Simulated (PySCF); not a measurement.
**C₄H₇NSi: core binding energies at several levels of theory**

Aim: compute the core binding energies of C₄H₇NSi (`C=C(C)[SiH2]C#N`) at several levels, and see how far they spread and what each costs.

The runs use PySCF 2.14.0, with density-fitted response routines of our own; the level of theory stands in each step. All values are computed, except where a source is named. Atoms count from 0, in the outputs and in this text.

## (1) Starting geometry

13 atoms, charge 0, multiplicity 1; geometry from: GFN2-xTB. The atoms were then displaced at random by about 0.01 Å, so the start is not that level's minimum.

Bonds of the start (Å): C0–C1 1.30, C1–C2 1.50, C1–Si3 1.93, Si3–C4 1.86, C4–N5 1.14, C0–H6 1.09, C0–H7 1.10, C2–H8 1.06, C2–H9 1.08, C2–H10 1.11, Si3–H11 1.45, Si3–H12 1.47.

## (2) Optimising the geometry at PBE0-D3(BJ)/def2-SVP

What the job is given:

```
{"job": {"xc": "PBE0", "basis": "def2-SVP", "d3": "d3bj", "grid": 1, "shake": 0.01, "kind": "geom"}, "charge": 0, "multiplicity": 1}
C     -1.011790     1.515310     0.262270
C     -0.477470     0.369290    -0.034910
C     -1.245220    -0.916470     0.109070
Si     1.339000     0.247160    -0.661910
C      2.144450    -1.003570     0.449110
N      2.638280    -1.762520     1.145760
H     -2.040260     1.612530     0.612320
H     -0.486880     2.479000     0.152280
H     -1.287460    -1.426150    -0.820250
H     -2.236710    -0.742020     0.496150
H     -0.714670    -1.576110     0.822340
H      2.038800     1.508590    -0.527530
H      1.345760    -0.321920    -2.015030
```

The run is started by

```
$ OMP_NUM_THREADS=1 python probes_run.py task.json out
```

This one command runs all jobs of the session in turn.

The program printed:

```text
step   0  E = -500.22643444  max force = 0.056497
step   1  E = -500.23339549  max force = 0.009924
step   2  E = -500.23364257  max force = 0.001305
step   3  E = -500.23366165  max force = 0.001370
step   4  E = -500.23367841  max force = 0.000448
step   5  E = -500.23368576  max force = 0.000369
optimisation converged
```

Wall time 33 s (1 thread of Arm Neoverse V2, shared host); peak memory 0.51 GiB.

Step by step:

| step | energy from step 0 (eV) | largest force component (eV/Å) |
| --- | --- | --- |
| 0 | 0.0000 | 2.9052 |
| 1 | -0.1894 | 0.5103 |
| 2 | -0.1961 | 0.0671 |
| 3 | -0.1967 | 0.0704 |
| 4 | -0.1971 | 0.0230 |
| 5 | -0.1973 | 0.0190 |

Distances of close pairs at the start and the end, largest changes first:

| bond | before (Å) | after (Å) | change (Å) |
| --- | --- | --- | --- |
| C1–Si3 | 1.926 | 1.870 | -0.055 |
| C0–C1 | 1.299 | 1.341 | +0.042 |
| C2–H8 | 1.061 | 1.103 | +0.042 |
| Si3–H11 | 1.449 | 1.488 | +0.039 |
| Si3–H12 | 1.468 | 1.491 | +0.023 |
| C2–H9 | 1.079 | 1.100 | +0.022 |
| C4–N5 | 1.142 | 1.160 | +0.018 |
| Si3–C4 | 1.857 | 1.866 | +0.009 |

The final coordinates are the input of the step that follows.

| at the end point | value |
| --- | --- |
| point group (found at 0.08 Å tolerance) | C1 |
| rotational constants (GHz, main isotopes) | 4.770, 1.756, 1.490 |
| dipole moment (D) | 3.77 |

## (3) Core-electron binding energies: SCAN, X2C

What the job is given:

```
{"job": {"kind": "xps"}, "charge": 0, "multiplicity": 1}
C     -1.103861     1.593156     0.453844
C     -0.601739     0.392188     0.132090
C     -1.388320    -0.881784     0.236817
Si     1.160338     0.302767    -0.487881
C      2.097061    -0.894817     0.594058
N      2.633801    -1.653115     1.288623
H     -2.135848     1.704640     0.808935
H     -0.514284     2.512359     0.382988
H     -1.455479    -1.392301    -0.738290
H     -2.411028    -0.694852     0.597492
H     -0.902213    -1.589036     0.928963
H      1.843395     1.621441    -0.399009
H      1.254461    -0.254521    -1.867927
```

Level: delta-SCF UKS SCAN, pcX-2 on the ionised atom, pcseg-1 elsewhere, spin-free X2C.

The program printed:

```text
ground state, core basis on atom 0 (C), 154 functions
  cycle   1  E = -501.27389016  |g| = 5.00e-01
  cycle   2  E = -501.11288400  |g| = 9.27e-01
  cycle   3  E = -501.31472882  |g| = 3.41e-01
  cycle   4  E = -501.34223033  |g| = 4.83e-02
  cycle   5  E = -501.34271248  |g| = 2.47e-02
  cycle   6  E = -501.34284942  |g| = 1.04e-02
  cycle   7  E = -501.34287729  |g| = 3.14e-03
  cycle   8  E = -501.34287922  |g| = 8.03e-04
  cycle   9  E = -501.34288077  |g| = 1.61e-04
  E(ground) = -501.38421659 Eh
hole in C 1s of atom 0
  cycle   1  E = -490.07386701  |g| = 1.50e+00
  cycle   2  E = -487.84509999  |g| = 2.24e+00
  cycle   3  E = -490.01368050  |g| = 1.08e+00
  cycle   4  E = -490.49501467  |g| = 5.96e-01
  cycle   5  E = -490.60524041  |g| = 3.29e-01
  cycle   6  E = -490.65437321  |g| = 1.25e-01
  cycle   7  E = -490.66155103  |g| = 2.39e-02
  cycle   8  E = -490.66186438  |g| = 8.45e-03
  cycle   9  E = -490.66192099  |g| = 3.23e-03
  cycle  10  E = -490.66193378  |g| = 1.68e-03
  cycle  11  E = -490.66193682  |g| = 9.30e-04
  cycle  12  E = -490.66193871  |g| = 3.87e-04
  E(ion) = -490.70229090 Eh   <S^2> = 0.7878   hole on atom = 1.000   binding energy = 290.670 eV
ground state, core basis on atom 1 (C), 154 functions
  cycle   1  E = -501.34452470  |g| = 6.25e-02
  cycle   2  E = -501.34374070  |g| = 6.12e-02
  cycle   3  E = -501.34428306  |g| = 4.13e-02
  cycle   4  E = -501.34473799  |g| = 8.56e-03
  cycle   5  E = -501.34475331  |g| = 4.01e-03
  cycle   6  E = -501.34475725  |g| = 5.47e-04
  cycle   7  E = -501.34475766  |g| = 1.38e-04
  E(ground) = -501.38591884 Eh
hole in C 1s of atom 1
  cycle   1  E = -490.07037310  |g| = 1.52e+00
  cycle   2  E = -486.74222512  |g| = 2.51e+00
  cycle   3  E = -489.78359993  |g| = 1.25e+00
  cycle   4  E = -490.53522034  |g| = 5.18e-01
  cycle   5  E = -490.59291241  |g| = 3.60e-01
  cycle   6  E = -490.64948214  |g| = 1.41e-01
  cycle   7  E = -490.65938387  |g| = 2.94e-02
  cycle   8  E = -490.65993210  |g| = 1.04e-02
  cycle   9  E = -490.66006982  |g| = 5.92e-03
  cycle  10  E = -490.66016940  |g| = 4.02e-03
  cycle  11  E = -490.66021538  |g| = 2.72e-03
  cycle  12  E = -490.66024036  |g| = 1.56e-03
  cycle  13  E = -490.66024660  |g| = 6.02e-04
  cycle  14  E = -490.66024658  |g| = 2.38e-04
  E(ion) = -490.70033884 Eh   <S^2> = 0.8329   hole on atom = 1.000   binding energy = 290.769 eV
ground state, core basis on atom 2 (C), 154 functions
  cycle   1  E = -501.34140244  |g| = 5.76e-02
  cycle   2  E = -501.34126045  |g| = 2.88e-02
  cycle   3  E = -501.34103347  |g| = 4.11e-02
  cycle   4  E = -501.34143175  |g| = 1.38e-02
  cycle   5  E = -501.34147333  |g| = 2.97e-03
  cycle   6  E = -501.34147563  |g| = 1.06e-04
  E(ground) = -501.38240533 Eh
hole in C 1s of atom 2
  cycle   1  E = -490.08055560  |g| = 1.50e+00
  cycle   2  E = -489.41154750  |g| = 1.80e+00
  cycle   3  E = -490.53495059  |g| = 4.66e-01
  cycle   4  E = -490.52597320  |g| = 4.66e-01
  cycle   5  E = -490.63253324  |g| = 1.41e-01
  cycle   6  E = -490.63979887  |g| = 6.64e-02
  cycle   7  E = -490.64191958  |g| = 1.15e-02
  cycle   8  E = -490.64197983  |g| = 6.32e-03
  cycle   9  E = -490.64200641  |g| = 1.55e-03
  cycle  10  E = -490.64201072  |g| = 8.89e-04
  cycle  11  E = -490.64201248  |g| = 4.89e-04
  E(ion) = -490.68197087 Eh   <S^2> = 0.7684   hole on atom = 1.000   binding energy = 291.174 eV
ground state, core basis on atom 3 (Si), 165 functions
  cycle   1  E = -501.43735488  |g| = 2.87e-01
  cycle   2  E = -501.43702666  |g| = 5.65e-02
  cycle   3  E = -501.43361621  |g| = 1.29e-01
  cycle   4  E = -501.43745507  |g| = 2.64e-02
  cycle   5  E = -501.43758795  |g| = 6.45e-03
  cycle   6  E = -501.43759856  |g| = 1.30e-03
  cycle   7  E = -501.43759946  |g| = 2.01e-04
  E(ground) = -501.43706600 Eh
hole in Si 1s of atom 3
  cycle   1  E = -432.47713712  |g| = 4.35e+00
  cycle   2  E = -431.97353835  |g| = 2.41e+00
  cycle   3  E = -431.92097102  |g| = 1.69e+00
  cycle   4  E = -433.22800001  |g| = 8.01e-01
  cycle   5  E = -433.48773518  |g| = 3.04e-01
  cycle   6  E = -433.52848369  |g| = 1.17e-01
  cycle   7  E = -433.53480333  |g| = 5.42e-02
  cycle   8  E = -433.53627878  |g| = 1.73e-02
  cycle   9  E = -433.53644257  |g| = 4.79e-03
  cycle  10  E = -433.53645444  |g| = 1.68e-03
  cycle  11  E = -433.53645565  |g| = 4.23e-04
  E(ion) = -433.54392984 Eh   <S^2> = 0.7523   hole on atom = 1.000   binding energy = 1847.466 eV
hole in Si 2p of atom 3
  cycle   1  E = -497.13530683  |g| = 1.24e+00
  cycle   2  E = -496.54904400  |g| = 1.44e+00
  cycle   3  E = -497.00619973  |g| = 9.50e-01
  cycle   4  E = -497.43124864  |g| = 2.53e-01
  cycle   5  E = -497.45343925  |g| = 1.16e-01
  cycle   6  E = -497.45976077  |g| = 5.09e-02
  cycle   7  E = -497.46110107  |g| = 1.75e-02
  cycle   8  E = -497.46126069  |g| = 4.92e-03
  cycle   9  E = -497.46127285  |g| = 1.74e-03
  cycle  10  E = -497.46127495  |g| = 3.72e-04
  E(ion) = -497.47223148 Eh   <S^2> = 0.7518   hole on atom = 1.002   binding energy = 107.889 eV
  2p3/2 = 107.648 eV   2p1/2 = 108.273 eV
ground state, core basis on atom 4 (C), 154 functions
  cycle   1  E = -501.34586782  |g| = 6.13e-02
  cycle   2  E = -501.34565876  |g| = 4.08e-02
  cycle   3  E = -501.34509796  |g| = 6.41e-02
  cycle   4  E = -501.34601548  |g| = 9.07e-03
  cycle   5  E = -501.34604048  |g| = 1.20e-03
  cycle   6  E = -501.34603964  |g| = 3.43e-04
  E(ground) = -501.38911361 Eh
hole in C 1s of atom 4
  cycle   1  E = -490.07668077  |g| = 1.50e+00
  cycle   2  E = -484.82230852  |g| = 2.69e+00
  cycle   3  E = -485.72808228  |g| = 2.04e+00
  cycle   4  E = -490.37289473  |g| = 7.67e-01
  cycle   5  E = -490.25926218  |g| = 7.00e-01
  cycle   6  E = -490.62136936  |g| = 1.08e-01
  cycle   7  E = -490.62379824  |g| = 9.06e-02
  cycle   8  E = -490.62825752  |g| = 3.06e-02
  cycle   9  E = -490.62875593  |g| = 1.66e-02
  cycle  10  E = -490.62898710  |g| = 6.44e-03
  cycle  11  E = -490.62907012  |g| = 4.05e-03
  cycle  12  E = -490.62912290  |g| = 2.38e-03
  cycle  13  E = -490.62913611  |g| = 8.43e-04
  cycle  14  E = -490.62913785  |g| = 4.01e-04
  E(ion) = -490.66999977 Eh   <S^2> = 0.8240   hole on atom = 1.000   binding energy = 291.682 eV
ground state, core basis on atom 5 (N), 154 functions
  cycle   1  E = -501.35602489  |g| = 7.53e-02
  cycle   2  E = -501.35488374  |g| = 7.64e-02
  cycle   3  E = -501.35459064  |g| = 8.42e-02
  cycle   4  E = -501.35616459  |g| = 4.41e-03
  cycle   5  E = -501.35617087  |g| = 1.37e-03
  cycle   6  E = -501.35617168  |g| = 4.84e-04
  E(ground) = -501.39596846 Eh
hole in N 1s of atom 5
  cycle   1  E = -485.75973914  |g| = 1.84e+00
  cycle   2  E = -481.32148424  |g| = 2.80e+00
  cycle   3  E = -482.39210589  |g| = 1.88e+00
  cycle   4  E = -486.38181744  |g| = 4.26e-01
  cycle   5  E = -486.31035721  |g| = 5.94e-01
  cycle   6  E = -486.46243959  |g| = 1.04e-01
  cycle   7  E = -486.46759439  |g| = 3.89e-02
  cycle   8  E = -486.46821467  |g| = 2.93e-02
  cycle   9  E = -486.46876151  |g| = 1.03e-02
  cycle  10  E = -486.46887632  |g| = 5.81e-03
  cycle  11  E = -486.46893569  |g| = 2.54e-03
  cycle  12  E = -486.46894217  |g| = 9.75e-04
  cycle  13  E = -486.46894423  |g| = 3.81e-04
  E(ion) = -486.50825589 Eh   <S^2> = 0.8223   hole on atom = 1.000   binding energy = 405.115 eV
```

Run time: 53 s. Hardware: 1 thread of Arm Neoverse V2, shared host; peak memory 0.68 GiB.

The holes in one table. −ε is the ground-state orbital energy:

| hole | stands for | environment | ΔSCF (eV; 2p as the shell's mean) | −ε (eV) | ⟨S²⟩ |
| --- | --- | --- | --- | --- | --- |
| C1s on C0 | C0 | terminal =CH2 carbon | 290.67 | 274.3 | 0.788 |
| C1s on C1 | C1 | fully substituted alkene carbon | 290.77 | 274.4 | 0.833 |
| C1s on C2 | C2 | allylic methyl carbon | 291.17 | 274.1 | 0.768 |
| Si1s on Si3 | Si3 | silicon bonded to 2 C, 2 H | 1847.47 | 1794.3 | 0.752 |
| Si2p on Si3 | Si3 | silicon bonded to 2 C, 2 H | 107.86 | 97.1 | 0.752 |
| C1s on C4 | C4 | nitrile carbon | 291.68 | 274.3 | 0.824 |
| N1s on N5 | N5 | nitrile nitrogen | 405.12 | 386.2 | 0.822 |

With the spin-orbit splitting: Si3 2p3/2 107.65, 2p1/2 108.27 eV. The table gives each 2p level as the mean over the whole 2p shell (two parts 2p3/2, one part 2p1/2), which differs a little from the single hole in the log.

## (4) Core holes by ΔSCF: B3LYP, X2C

Settings changed since step 3:

```diff
@@ -1,2 +1,2 @@
-{"job": {"kind": "xps"}, "charge": 0, "multiplicity": 1}
+{"job": {"kind": "xps", "xc": "B3LYP"}, "charge": 0, "multiplicity": 1}
 C     -1.103861     1.593156     0.453844
```

With the program's defaults for keys left out, this is: delta-SCF UKS B3LYP, pcX-2 on the ionised atom, pcseg-1 elsewhere, spin-free X2C.

The program printed:

```text
ground state, core basis on atom 0 (C), 154 functions
  cycle   1  E = -501.43573302  |g| = 4.48e-01
  cycle   2  E = -501.30732741  |g| = 8.64e-01
  cycle   3  E = -501.48113043  |g| = 2.04e-01
  cycle   4  E = -501.49044959  |g| = 4.01e-02
  cycle   5  E = -501.49082383  |g| = 1.06e-02
  cycle   6  E = -501.49085168  |g| = 3.69e-03
  cycle   7  E = -501.49085383  |g| = 1.21e-03
  cycle   8  E = -501.49085358  |g| = 2.20e-04
  E(ground) = -501.49096918 Eh
hole in C 1s of atom 0
  cycle   1  E = -490.22549064  |g| = 1.51e+00
  cycle   2  E = -489.47448980  |g| = 1.86e+00
  cycle   3  E = -490.74796503  |g| = 3.40e-01
  cycle   4  E = -490.75623924  |g| = 3.21e-01
  cycle   5  E = -490.79879306  |g| = 1.05e-01
  cycle   6  E = -490.80379539  |g| = 1.94e-02
  cycle   7  E = -490.80400481  |g| = 4.05e-03
  cycle   8  E = -490.80402893  |g| = 2.28e-03
  cycle   9  E = -490.80403735  |g| = 1.31e-03
  cycle  10  E = -490.80404053  |g| = 9.06e-04
  cycle  11  E = -490.80404136  |g| = 2.03e-04
  E(ion) = -490.80410899 Eh   <S^2> = 0.7703   hole on atom = 1.000   binding energy = 290.804 eV
ground state, core basis on atom 1 (C), 154 functions
  cycle   1  E = -501.49199951  |g| = 4.35e-02
  cycle   2  E = -501.49181357  |g| = 3.24e-02
  cycle   3  E = -501.49190341  |g| = 2.64e-02
  cycle   4  E = -501.49207186  |g| = 6.47e-03
  cycle   5  E = -501.49208109  |g| = 1.27e-03
  cycle   6  E = -501.49208223  |g| = 1.03e-04
  E(ground) = -501.49194283 Eh
hole in C 1s of atom 1
  cycle   1  E = -490.22422030  |g| = 1.53e+00
  cycle   2  E = -489.36403969  |g| = 1.97e+00
  cycle   3  E = -490.70916293  |g| = 4.57e-01
  cycle   4  E = -490.74133585  |g| = 3.62e-01
  cycle   5  E = -490.79507300  |g| = 1.43e-01
  cycle   6  E = -490.80382737  |g| = 3.00e-02
  cycle   7  E = -490.80432741  |g| = 5.50e-03
  cycle   8  E = -490.80437119  |g| = 3.35e-03
  cycle   9  E = -490.80439838  |g| = 1.74e-03
  cycle  10  E = -490.80441376  |g| = 6.99e-04
  cycle  11  E = -490.80441440  |g| = 2.75e-04
  E(ion) = -490.80435733 Eh   <S^2> = 0.7780   hole on atom = 1.000   binding energy = 290.824 eV
ground state, core basis on atom 2 (C), 154 functions
  cycle   1  E = -501.48933274  |g| = 4.39e-02
  cycle   2  E = -501.48926850  |g| = 2.41e-02
  cycle   3  E = -501.48930730  |g| = 2.00e-02
  cycle   4  E = -501.48939941  |g| = 5.71e-03
  cycle   5  E = -501.48940696  |g| = 9.26e-04
  cycle   6  E = -501.48940716  |g| = 2.58e-04
  E(ground) = -501.48931661 Eh
hole in C 1s of atom 2
  cycle   1  E = -490.23202434  |g| = 1.51e+00
  cycle   2  E = -489.72868087  |g| = 1.71e+00
  cycle   3  E = -490.72931787  |g| = 3.46e-01
  cycle   4  E = -490.73850515  |g| = 3.06e-01
  cycle   5  E = -490.78318263  |g| = 6.86e-02
  cycle   6  E = -490.78475914  |g| = 3.46e-02
  cycle   7  E = -490.78530777  |g| = 5.19e-03
  cycle   8  E = -490.78532315  |g| = 1.75e-03
  cycle   9  E = -490.78532512  |g| = 5.97e-04
  cycle  10  E = -490.78532684  |g| = 2.19e-04
  E(ion) = -490.78528766 Eh   <S^2> = 0.7598   hole on atom = 1.000   binding energy = 291.271 eV
ground state, core basis on atom 3 (Si), 165 functions
  cycle   1  E = -501.55743074  |g| = 1.64e-01
  cycle   2  E = -501.55738229  |g| = 4.41e-02
  cycle   3  E = -501.55672672  |g| = 6.50e-02
  cycle   4  E = -501.55758971  |g| = 1.96e-02
  cycle   5  E = -501.55766437  |g| = 1.88e-03
  cycle   6  E = -501.55766499  |g| = 5.24e-04
  cycle   7  E = -501.55766464  |g| = 1.25e-04
  E(ground) = -501.55769201 Eh
hole in Si 1s of atom 3
  cycle   1  E = -432.63445778  |g| = 4.39e+00
  cycle   2  E = -432.63789059  |g| = 2.17e+00
  cycle   3  E = -432.85563909  |g| = 1.29e+00
  cycle   4  E = -433.48773630  |g| = 7.02e-01
  cycle   5  E = -433.69323532  |g| = 1.95e-01
  cycle   6  E = -433.71013513  |g| = 6.76e-02
  cycle   7  E = -433.71228421  |g| = 2.38e-02
  cycle   8  E = -433.71255871  |g| = 6.56e-03
  cycle   9  E = -433.71258292  |g| = 1.25e-03
  cycle  10  E = -433.71258374  |g| = 3.17e-04
  E(ion) = -433.71261319 Eh   <S^2> = 0.7518   hole on atom = 1.000   binding energy = 1846.159 eV
hole in Si 2p of atom 3
  cycle   1  E = -497.26259889  |g| = 1.23e+00
  cycle   2  E = -497.02119971  |g| = 1.20e+00
  cycle   3  E = -497.35998603  |g| = 7.04e-01
  cycle   4  E = -497.57803173  |g| = 1.79e-01
  cycle   5  E = -497.58980684  |g| = 6.96e-02
  cycle   6  E = -497.59206620  |g| = 2.66e-02
  cycle   7  E = -497.59241862  |g| = 6.75e-03
  cycle   8  E = -497.59244299  |g| = 1.33e-03
  cycle   9  E = -497.59244337  |g| = 5.44e-04
  cycle  10  E = -497.59244337  |g| = 1.66e-04
  E(ion) = -497.59248865 Eh   <S^2> = 0.7520   hole on atom = 1.002   binding energy = 107.899 eV
  2p3/2 = 107.651 eV   2p1/2 = 108.271 eV
ground state, core basis on atom 4 (C), 154 functions
  cycle   1  E = -501.49427407  |g| = 4.77e-02
  cycle   2  E = -501.49374578  |g| = 5.54e-02
  cycle   3  E = -501.49414629  |g| = 3.68e-02
  cycle   4  E = -501.49443387  |g| = 4.88e-03
  cycle   5  E = -501.49444045  |g| = 1.14e-03
  cycle   6  E = -501.49444003  |g| = 2.78e-04
  E(ground) = -501.49440978 Eh
hole in C 1s of atom 4
  cycle   1  E = -490.22831234  |g| = 1.51e+00
  cycle   2  E = -485.98054267  |g| = 2.73e+00
  cycle   3  E = -488.65015724  |g| = 1.89e+00
  cycle   4  E = -490.68540549  |g| = 4.17e-01
  cycle   5  E = -490.67613379  |g| = 4.69e-01
  cycle   6  E = -490.76812978  |g| = 4.23e-02
  cycle   7  E = -490.76905003  |g| = 1.98e-02
  cycle   8  E = -490.76930500  |g| = 8.42e-03
  cycle   9  E = -490.76937112  |g| = 6.03e-03
  cycle  10  E = -490.76942731  |g| = 2.76e-03
  cycle  11  E = -490.76945318  |g| = 1.71e-03
  cycle  12  E = -490.76945841  |g| = 5.30e-04
  cycle  13  E = -490.76945830  |g| = 1.40e-04
  E(ion) = -490.76941959 Eh   <S^2> = 0.7830   hole on atom = 1.000   binding energy = 291.842 eV
ground state, core basis on atom 5 (N), 154 functions
  cycle   1  E = -501.50211580  |g| = 6.09e-02
  cycle   2  E = -501.50067356  |g| = 8.90e-02
  cycle   3  E = -501.50206122  |g| = 3.71e-02
  cycle   4  E = -501.50235283  |g| = 3.74e-03
  cycle   5  E = -501.50235713  |g| = 7.50e-04
  cycle   6  E = -501.50235824  |g| = 1.11e-04
  E(ground) = -501.50240103 Eh
hole in N 1s of atom 5
  cycle   1  E = -485.91391443  |g| = 1.85e+00
  cycle   2  E = -482.01111506  |g| = 2.83e+00
  cycle   3  E = -485.97491939  |g| = 9.84e-01
  cycle   4  E = -486.45842142  |g| = 6.11e-01
  cycle   5  E = -486.57637187  |g| = 3.01e-01
  cycle   6  E = -486.60796452  |g| = 6.63e-02
  cycle   7  E = -486.61044591  |g| = 2.62e-02
  cycle   8  E = -486.61076003  |g| = 1.31e-02
  cycle   9  E = -486.61085996  |g| = 4.18e-03
  cycle  10  E = -486.61087752  |g| = 1.72e-03
  cycle  11  E = -486.61088455  |g| = 8.56e-04
  cycle  12  E = -486.61088619  |g| = 3.52e-04
  E(ion) = -486.61091092 Eh   <S^2> = 0.7786   hole on atom = 1.000   binding energy = 405.218 eV
```

Wall time 62 s (1 thread of Arm Neoverse V2, shared host); peak memory 0.63 GiB.

The holes in one table. −ε is the ground-state orbital energy:

| hole | stands for | environment | ΔSCF (eV; 2p as the shell's mean) | −ε (eV) | ⟨S²⟩ |
| --- | --- | --- | --- | --- | --- |
| C1s on C0 | C0 | terminal =CH2 carbon | 290.80 | 277.6 | 0.770 |
| C1s on C1 | C1 | fully substituted alkene carbon | 290.82 | 277.7 | 0.778 |
| C1s on C2 | C2 | allylic methyl carbon | 291.27 | 277.4 | 0.760 |
| Si1s on Si3 | Si3 | silicon bonded to 2 C, 2 H | 1846.16 | 1803.9 | 0.752 |
| Si2p on Si3 | Si3 | silicon bonded to 2 C, 2 H | 107.86 | 99.7 | 0.752 |
| C1s on C4 | C4 | nitrile carbon | 291.84 | 277.6 | 0.783 |
| N1s on N5 | N5 | nitrile nitrogen | 405.22 | 390.0 | 0.779 |

With the spin-orbit splitting: Si3 2p3/2 107.65, 2p1/2 108.27 eV. The table gives each 2p level as the mean over the whole 2p shell (two parts 2p3/2, one part 2p1/2), which differs a little from the single hole in the log.

(Part 1 of 4 ends here.)
